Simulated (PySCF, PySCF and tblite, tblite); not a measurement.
# C6H11N: a path driven as pyramidal inversion, and NMR exchange, part 2 of 2

PySCF and tblite. Atoms count from 0. The steps go on from the part before.

## (9) The path in numbers

What the job is given:

```
{"job": {"smiles": "C1=CCCNCC1", "charge": 0, "mult": 1, "motion": "inversion", "what": "nitrogen in a ring", "atoms": [4], "drives": [{"terms": [["t", [13, 3, 5, 4], 0.3333333333333333], ["t", [3, 5, 13, 4], 0.3333333333333333], ["t", [5, 13, 3, 4], 0.3333333333333333]], "neg": true, "n": 8}], "study": "path", "level": {"kind": "nmr", "xc": "PBE0", "basis": "pcSseg-1"}, "fields": [60, 270, 400], "first": 2, "seed": 244, "kind": "path"}, "charge": 0, "multiplicity": 1}
C     -0.522078    -1.566603    -0.040628
C      0.795403    -1.444433    -0.082045
C      1.517126    -0.184767    -0.464236
C      1.150918     1.013064     0.431891
N     -0.144188     1.612281     0.187918
C     -1.288108     0.785767     0.510781
C     -1.484733    -0.462652    -0.369172
H     -0.959136    -2.512516     0.248124
H      1.415879    -2.292546     0.172820
H      1.275934     0.074549    -1.501802
H      2.593972    -0.349178    -0.405712
H      1.181559     0.705532     1.480957
H      1.895759     1.802252     0.286760
H     -0.203297     1.910314    -0.782022
H     -2.173453     1.423559     0.421060
H     -1.192690     0.481642     1.556915
H     -1.360112    -0.168825    -1.417915
H     -2.507514    -0.821125    -0.245352
```

Log:

```text
stationary points (kcal/mol above the start)
  n  kind          group   xTB      DFT    lowest mode
  0  minimum      Cs       0.00     0.00     141.8
  1  saddle       Cs       6.01     3.63    -656.2
  2  minimum      Cs       1.59    -0.20     160.0

GFN2-xTB energies: T/K, barrier G, reaction G (kcal/mol), k forward, k back (1/s)
 150.00     4.85     1.47   2.68e+05   3.66e+07
 200.00     4.84     1.47   2.13e+07   8.57e+08
 250.00     4.84     1.47   3.09e+08   5.93e+09
 298.15     4.83     1.47   1.78e+09   2.12e+10
 350.00     4.84     1.47   6.96e+09   5.75e+10
 400.00     4.85     1.47   1.87e+10   1.19e+11
 500.00     4.89     1.47   7.62e+10   3.34e+11

PBE0/pcSseg-1 + D3(BJ) energies: T/K, barrier G, reaction G (kcal/mol), k forward, k back (1/s)
 150.00     2.47    -0.32   7.85e+08   2.65e+08
 200.00     2.46    -0.32   8.49e+09   3.77e+09
 250.00     2.46    -0.32   3.71e+10   1.94e+10
 298.15     2.45    -0.32   9.86e+10   5.73e+10
 350.00     2.46    -0.32   2.13e+11   1.34e+11
 400.00     2.47    -0.32   3.74e+11   2.49e+11
 500.00     2.51    -0.32   8.35e+11   6.05e+11
```

Barriers by level (kcal/mol; entropies in cal/(mol K)). Zero-point and thermal terms come from xTB in every row. ΔG‡ leaves symmetry out; the rate counts one path; effective ΔG‡, where given, is the barrier that would give that rate by Eyring's equation alone:

| level | ΔE‡ | with zero-point | ΔH‡ | ΔS‡ | ΔG‡ (298 K) | ΔE of reaction | k at 298 K (1/s) | effective ΔG‡ |
| --- | --- | --- | --- | --- | --- | --- | --- | --- |
| GFN2-xTB | 6.01 | 4.86 | 4.85 | 0.0 | 4.83 | 1.59 | 1.8e+09 | 4.83 |
| PBE0/pcSseg-1 + D3(BJ) | 3.63 | 2.48 | 2.47 | 0.0 | 2.45 | -0.20 | 9.9e+10 | 2.45 |

Sites that the driver pairs across this motion, and where their lines would merge (no couplings; faster rotations or exchange between molecules can average them sooner):

| nucleus | sites: shielding (ppm) | proton frequency (MHz) | spread (Hz) | coalescence (K) | lines at 298 K |
| --- | --- | --- | --- | --- | --- |
| ¹³C | C2, C6: 146.8; C2, C6 (end): 151.0 | 400 | 418 | not given | – |
| ¹⁵N | N4: 188.8; N4 (end): 197.6 | 400 | 358 | not given | – |
| ¹H | H13: 31.20; H13 (end): 30.32 | 400 | 355 | not given | – |
| ¹³C | C3, C5: 134.8; C3, C5 (end): 133.7 | 400 | 116 | not given | – |
| ¹H | H9, H16: 29.37; H9, H16 (end): 29.15 | 400 | 87 | not given | – |
| ¹H | H12, H14: 28.59; H12, H14 (end): 28.73 | 400 | 58 | not given | – |
| ¹H | H11, H15: 29.20; H11, H15 (end): 29.25 | 400 | 20 | not given | – |
| ¹H | H7, H8: 25.30; H7, H8 (end): 25.34 | 400 | 16 | not given | – |

A dash: the driver gave no coalescence for this row (it judged the minor form too scarce).

Rows that set an atom against itself at the end compare its shielding in the two forms.

## (10) Shieldings, start: PBE0/pcSseg-1 in tetrahydrofuran

What the job is given:

```
{"job": {"kind": "nmr", "xc": "PBE0", "basis": "pcSseg-1", "solvent": "tetrahydrofuran", "pop": false}, "charge": 0, "multiplicity": 1}
C     -0.522078    -1.566603    -0.040628
C      0.795403    -1.444433    -0.082045
C      1.517126    -0.184767    -0.464236
C      1.150918     1.013064     0.431891
N     -0.144188     1.612281     0.187918
C     -1.288108     0.785767     0.510781
C     -1.484733    -0.462652    -0.369172
H     -0.959136    -2.512516     0.248124
H      1.415879    -2.292546     0.172820
H      1.275934     0.074549    -1.501802
H      2.593972    -0.349178    -0.405712
H      1.181559     0.705532     1.480957
H      1.895759     1.802252     0.286760
H     -0.203297     1.910314    -0.782022
H     -2.173453     1.423559     0.421060
H     -1.192690     0.481642     1.556915
H     -1.360112    -0.168825    -1.417915
H     -2.507514    -0.821125    -0.245352
```

Log:

```text
coarse grid: 14400 points
cycle   1  E = -289.5130818378  dE =  8.626e-01  |g| = 3.977e-01  |ddm| = 3.723e+00
cycle   2  E = -289.5127552241  dE =  3.266e-04  |g| = 4.186e-01  |ddm| = 7.962e-01
cycle   3  E = -289.5559402156  dE = -4.318e-02  |g| = 4.893e-02  |ddm| = 4.254e-01
cycle   4  E = -289.5563694063  dE = -4.292e-04  |g| = 1.525e-02  |ddm| = 5.308e-02
cycle   5  E = -289.5564096343  dE = -4.023e-05  |g| = 7.472e-03  |ddm| = 1.946e-02
cycle   6  E = -289.5564216041  dE = -1.197e-05  |g| = 6.127e-04  |ddm| = 6.695e-03
cycle   7  E = -289.5564216793  dE = -7.515e-08  |g| = 2.676e-04  |ddm| = 7.623e-04
final grid: 137336 points
cycle   8  E = -289.5989814974  dE = -5.384e-05  |g| = 8.613e-03  |ddm| = 3.482e-02
cycle   9  E = -289.5989766936  dE =  4.804e-06  |g| = 9.813e-03  |ddm| = 1.698e-02
cycle  10  E = -289.5990008255  dE = -2.413e-05  |g| = 5.748e-04  |ddm| = 9.004e-03
cycle  11  E = -289.5990008890  dE = -6.346e-08  |g| = 1.826e-04  |ddm| = 6.859e-04
cycle  12  E = -289.5990008954  dE = -6.401e-09  |g| = 7.260e-05  |ddm| = 2.119e-04
cycle  13  E = -289.5990008964  dE = -1.082e-09  |g| = 1.252e-05  |ddm| = 7.323e-05
cycle  14  E = -289.5990008965  dE = -3.911e-11  |g| = 2.673e-06  |ddm| = 1.166e-05
converged SCF energy = -289.5990008965

GIAO shielding tensors (ppm)
atom      isotropic    diamagn.    paramagn.     s11        s22        s33       span
  0 C       43.728     254.904    -211.176    -75.962     52.656    154.489    230.451
  1 C       43.796     254.898    -211.102    -75.795     52.719    154.465    230.261
  2 C      147.963     249.487    -101.523    136.497    141.954    165.440     28.944
  3 C      135.138     244.141    -109.002    122.913    134.090    148.413     25.500
  4 N      194.819     321.437    -126.618    177.186    181.136    226.135     48.950
  5 C      135.120     244.155    -109.035    122.940    134.116    148.303     25.364
  6 C      147.978     249.492    -101.514    136.519    141.918    165.497     28.978
  7 H       25.205      30.881      -5.676     22.998     25.389     27.227      4.229
  8 H       25.209      30.880      -5.671     23.002     25.394     27.229      4.227
  9 H       29.195      31.053      -1.858     27.022     27.829     32.733      5.712
 10 H       29.499      30.274      -0.775     24.898     27.922     35.675     10.777
 11 H       29.203      29.976      -0.772     25.147     28.755     33.708      8.561
 12 H       28.547      29.122      -0.575     22.839     28.190     34.612     11.773
 13 H       30.744      33.445      -2.701     24.204     30.528     37.501     13.297
 14 H       28.545      29.123      -0.578     22.833     28.190     34.612     11.780
 15 H       29.208      29.983      -0.776     25.168     28.755     33.700      8.532
 16 H       29.199      31.059      -1.859     27.032     27.834     32.732      5.700
 17 H       29.500      30.277      -0.777     24.902     27.919     35.678     10.775
```

Wall time 69 s (1 thread of Intel Xeon at 2.50GHz, shared host); peak memory 0.91 GiB.

In short: HOMO -6.02 eV, LUMO 0.44 eV; dipole 1.14 D.

## (11) Single-point energy, saddle of leg 1: PBE0/pcSseg-1 in tetrahydrofuran

What the job is given:

```
{"job": {"kind": "sp", "xc": "PBE0", "basis": "pcSseg-1", "solvent": "tetrahydrofuran", "pop": false}, "charge": 0, "multiplicity": 1}
C     -0.518560    -1.586313    -0.011123
C      0.799262    -1.464158    -0.053359
C      1.530274    -0.226659    -0.486354
C      1.163850     1.001468     0.371155
N     -0.137766     1.512180     0.074629
C     -1.301988     0.772913     0.450175
C     -1.490374    -0.506658    -0.389518
H     -0.950862    -2.520857     0.320833
H      1.416003    -2.301461     0.244980
H      1.280151     0.001592    -1.526770
H      2.606027    -0.396100    -0.423813
H      1.225859     0.713823     1.433934
H      1.895295     1.792514     0.190585
H     -0.234831     2.420440    -0.327368
H     -2.176216     1.415125     0.321039
H     -1.242542     0.485052     1.513048
H     -1.353068    -0.242529    -1.442351
H     -2.510514    -0.870372    -0.259721
```

Log:

```text
coarse grid: 14400 points
cycle   1  E = -289.5032424779  dE =  9.037e-01  |g| = 4.111e-01  |ddm| = 3.742e+00
cycle   2  E = -289.4948498850  dE =  8.393e-03  |g| = 4.711e-01  |ddm| = 8.776e-01
cycle   3  E = -289.5486209354  dE = -5.377e-02  |g| = 4.433e-02  |ddm| = 5.050e-01
cycle   4  E = -289.5489382353  dE = -3.173e-04  |g| = 1.993e-02  |ddm| = 5.609e-02
cycle   5  E = -289.5490201448  dE = -8.191e-05  |g| = 6.105e-03  |ddm| = 2.259e-02
cycle   6  E = -289.5490279000  dE = -7.755e-06  |g| = 6.207e-04  |ddm| = 5.569e-03
final grid: 137336 points
cycle   7  E = -289.5913964520  dE = -4.830e-05  |g| = 8.872e-03  |ddm| = 3.400e-02
cycle   8  E = -289.5913896900  dE =  6.762e-06  |g| = 1.046e-02  |ddm| = 1.856e-02
cycle   9  E = -289.5914169078  dE = -2.722e-05  |g| = 6.227e-04  |ddm| = 9.986e-03
cycle  10  E = -289.5914169797  dE = -7.192e-08  |g| = 2.352e-04  |ddm| = 7.822e-04
cycle  11  E = -289.5914169907  dE = -1.096e-08  |g| = 5.874e-05  |ddm| = 2.363e-04
cycle  12  E = -289.5914169914  dE = -6.838e-10  |g| = 1.479e-05  |ddm| = 6.827e-05
converged SCF energy = -289.5914169914
```

Run time: 35 s. Hardware: 1 thread of Intel Xeon at 2.50GHz, shared host; peak memory 0.69 GiB.

Key values: HOMO -5.58 eV, LUMO 0.50 eV; dipole 1.12 D.

## (12) Shieldings, end: PBE0/pcSseg-1 in tetrahydrofuran

What the job is given:

```
{"job": {"kind": "nmr", "xc": "PBE0", "basis": "pcSseg-1", "solvent": "tetrahydrofuran", "pop": false}, "charge": 0, "multiplicity": 1}
C     -0.515114    -1.604150     0.024787
C      0.801626    -1.479008    -0.017882
C      1.496295    -0.246477    -0.513685
C      1.140125     1.004207     0.299744
N     -0.152374     1.541384    -0.086255
C     -1.292560     0.772655     0.379707
C     -1.459134    -0.526939    -0.417757
H     -0.959083    -2.515659     0.400457
H      1.432431    -2.288441     0.322726
H      1.211587    -0.054124    -1.551490
H      2.576281    -0.393458    -0.475440
H      1.186412     0.760001     1.376748
H      1.885377     1.777514     0.094033
H     -0.231622     2.493223     0.257004
H     -2.181680     1.390896     0.228549
H     -1.221509     0.529812     1.455672
H     -1.282043    -0.290555    -1.470264
H     -2.487702    -0.873753    -0.312222
```

Log:

```text
coarse grid: 14400 points
cycle   1  E = -289.5124674678  dE =  8.699e-01  |g| = 4.003e-01  |ddm| = 3.729e+00
cycle   2  E = -289.5072826821  dE =  5.185e-03  |g| = 4.444e-01  |ddm| = 8.059e-01
cycle   3  E = -289.5557130427  dE = -4.843e-02  |g| = 4.916e-02  |ddm| = 4.495e-01
cycle   4  E = -289.5561220391  dE = -4.090e-04  |g| = 1.875e-02  |ddm| = 5.264e-02
cycle   5  E = -289.5561913226  dE = -6.928e-05  |g| = 6.669e-03  |ddm| = 2.057e-02
cycle   6  E = -289.5562006893  dE = -9.367e-06  |g| = 7.483e-04  |ddm| = 5.957e-03
final grid: 137336 points
cycle   7  E = -289.5987689904  dE = -5.620e-05  |g| = 9.110e-03  |ddm| = 3.679e-02
cycle   8  E = -289.5987616880  dE =  7.302e-06  |g| = 1.076e-02  |ddm| = 1.791e-02
cycle   9  E = -289.5987905533  dE = -2.887e-05  |g| = 6.673e-04  |ddm| = 9.754e-03
cycle  10  E = -289.5987906368  dE = -8.348e-08  |g| = 2.397e-04  |ddm| = 7.944e-04
cycle  11  E = -289.5987906481  dE = -1.132e-08  |g| = 6.928e-05  |ddm| = 2.375e-04
cycle  12  E = -289.5987906491  dE = -9.481e-10  |g| = 1.433e-05  |ddm| = 6.750e-05
converged SCF energy = -289.5987906491

GIAO shielding tensors (ppm)
atom      isotropic    diamagn.    paramagn.     s11        s22        s33       span
  0 C       43.730     254.477    -210.747    -76.521     52.870    154.841    231.362
  1 C       43.747     254.473    -210.726    -76.463     52.878    154.825    231.288
  2 C      151.042     247.492     -96.450    140.077    146.413    166.636     26.559
  3 C      134.036     244.943    -110.907    113.969    140.351    147.788     33.819
  4 N      199.544     318.600    -119.056    181.700    190.614    226.317     44.617
  5 C      134.035     244.943    -110.908    113.977    140.390    147.738     33.761
  6 C      151.045     247.506     -96.460    140.045    146.416    166.674     26.628
  7 H       25.223      30.665      -5.442     23.054     25.500     27.114      4.060
  8 H       25.225      30.666      -5.441     23.055     25.503     27.117      4.062
  9 H       29.263      29.988      -0.726     26.675     27.647     33.465      6.790
 10 H       29.417      29.660      -0.243     24.488     27.939     35.823     11.335
 11 H       29.269      30.109      -0.840     24.709     28.590     34.508      9.799
 12 H       28.625      29.387      -0.763     23.724     27.766     34.384     10.660
 13 H       29.879      31.291      -1.411     20.889     28.623     40.126     19.237
 14 H       28.625      29.384      -0.760     23.723     27.767     34.384     10.661
 15 H       29.271      30.105      -0.834     24.717     28.590     34.506      9.790
 16 H       29.265      29.992      -0.727     26.679     27.655     33.461      6.783
 17 H       29.417      29.656      -0.239     24.490     27.936     35.824     11.334
```

Wall time 65 s (1 thread of Intel Xeon at 2.50GHz, shared host); peak memory 0.91 GiB.

This run: HOMO -6.40 eV, LUMO 0.47 eV; dipole 1.33 D.

## (13) Second level: PBE0/pcSseg-1 + D3(BJ), IEF-PCM tetrahydrofuran

What the job is given:

```
{"job": {"smiles": "C1=CCCNCC1", "charge": 0, "mult": 1, "motion": "inversion", "what": "nitrogen in a ring", "atoms": [4], "drives": [{"terms": [["t", [13, 3, 5, 4], 0.3333333333333333], ["t", [3, 5, 13, 4], 0.3333333333333333], ["t", [5, 13, 3, 4], 0.3333333333333333]], "neg": true, "n": 8}], "study": "path", "level": {"kind": "nmr", "xc": "PBE0", "basis": "pcSseg-1", "wide": true, "solvent": "tetrahydrofuran"}, "fields": [60, 270, 400], "first": 2, "seed": 244, "kind": "pathvar"}, "charge": 0, "multiplicity": 1}
C     -0.522078    -1.566603    -0.040628
C      0.795403    -1.444433    -0.082045
C      1.517126    -0.184767    -0.464236
C      1.150918     1.013064     0.431891
N     -0.144188     1.612281     0.187918
C     -1.288108     0.785767     0.510781
C     -1.484733    -0.462652    -0.369172
H     -0.959136    -2.512516     0.248124
H      1.415879    -2.292546     0.172820
H      1.275934     0.074549    -1.501802
H      2.593972    -0.349178    -0.405712
H      1.181559     0.705532     1.480957
H      1.895759     1.802252     0.286760
H     -0.203297     1.910314    -0.782022
H     -2.173453     1.423559     0.421060
H     -1.192690     0.481642     1.556915
H     -1.360112    -0.168825    -1.417915
H     -2.507514    -0.821125    -0.245352
```

Log:

```text
stationary points (kcal/mol above the start)
  n  kind          group   xTB      DFT    lowest mode
  0  minimum      Cs       0.00     0.00     141.8
  1  saddle       Cs       6.01     4.85    -656.2
  2  minimum      Cs       1.59     0.19     160.0

GFN2-xTB energies: T/K, barrier G, reaction G (kcal/mol), k forward, k back (1/s)
 150.00     4.85     1.47   2.68e+05   3.66e+07
 200.00     4.84     1.47   2.13e+07   8.57e+08
 250.00     4.84     1.47   3.09e+08   5.93e+09
 298.15     4.83     1.47   1.78e+09   2.12e+10
 350.00     4.84     1.47   6.96e+09   5.75e+10
 400.00     4.85     1.47   1.87e+10   1.19e+11
 500.00     4.89     1.47   7.62e+10   3.34e+11

PBE0/pcSseg-1 + D3(BJ) energies: T/K, barrier G, reaction G (kcal/mol), k forward, k back (1/s)
 150.00     2.47    -0.32   7.85e+08   2.65e+08
 200.00     2.46    -0.32   8.49e+09   3.77e+09
 250.00     2.46    -0.32   3.71e+10   1.94e+10
 298.15     2.45    -0.32   9.86e+10   5.73e+10
 350.00     2.46    -0.32   2.13e+11   1.34e+11
 400.00     2.47    -0.32   3.74e+11   2.49e+11
 500.00     2.51    -0.32   8.35e+11   6.05e+11

PBE0/pcSseg-1 + D3(BJ), IEF-PCM tetrahydrofuran energies: T/K, barrier G, reaction G (kcal/mol), k forward, k back (1/s)
 150.00     3.69     0.07    1.3e+07   1.66e+07
 200.00     3.68     0.07   3.92e+08   4.72e+08
 250.00     3.68     0.07   3.17e+09   3.68e+09
 298.15     3.68     0.07   1.25e+10   1.42e+10
 350.00     3.68     0.07   3.67e+10   4.09e+10
 400.00     3.69     0.07   8.03e+10   8.82e+10
 500.00     3.73     0.08   2.44e+11   2.63e+11
```

Barriers by level (kcal/mol; entropies in cal/(mol K)). Zero-point and thermal terms come from xTB in every row. ΔG‡ leaves symmetry out; the rate counts one path; effective ΔG‡, where given, is the barrier that would give that rate by Eyring's equation alone:

| level | ΔE‡ | with zero-point | ΔH‡ | ΔS‡ | ΔG‡ (298 K) | ΔE of reaction | k at 298 K (1/s) | effective ΔG‡ |
| --- | --- | --- | --- | --- | --- | --- | --- | --- |
| GFN2-xTB | 6.01 | 4.86 | 4.85 | 0.0 | 4.83 | 1.59 | 1.8e+09 | 4.83 |
| PBE0/pcSseg-1 + D3(BJ) | 3.63 | 2.48 | 2.47 | 0.0 | 2.45 | -0.20 | 9.9e+10 | 2.45 |
| PBE0/pcSseg-1 + D3(BJ), IEF-PCM tetrahydrofuran | 4.85 | 3.71 | 3.69 | 0.0 | 3.68 | 0.19 | 1.2e+10 | 3.68 |

## (14) Summary of results

What follows sums up all 2 parts.

| quantity | value |
| --- | --- |
| barrier (PBE0/pcSseg-1 + D3(BJ)) | ΔE‡ 3.6, ΔG‡(298 K) 2.5 kcal/mol |
| barrier (GFN2-xTB) | ΔE‡ 6.0 kcal/mol |
| rate at 298 K | 9.9e+10 s⁻¹ |
| end of the path | -0.2 kcal/mol from the start |

What this shows: DFT puts the top 3.6 kcal/mol above the start (xTB: 6.0); the rate from the DFT barrier is 9.9e+10 s⁻¹ at 298 K. An error of 1.4 kcal/mol changes that rate tenfold. PBE0/pcSseg-1 + D3(BJ), IEF-PCM tetrahydrofuran moves the barrier from 3.6 to 4.8 kcal/mol.
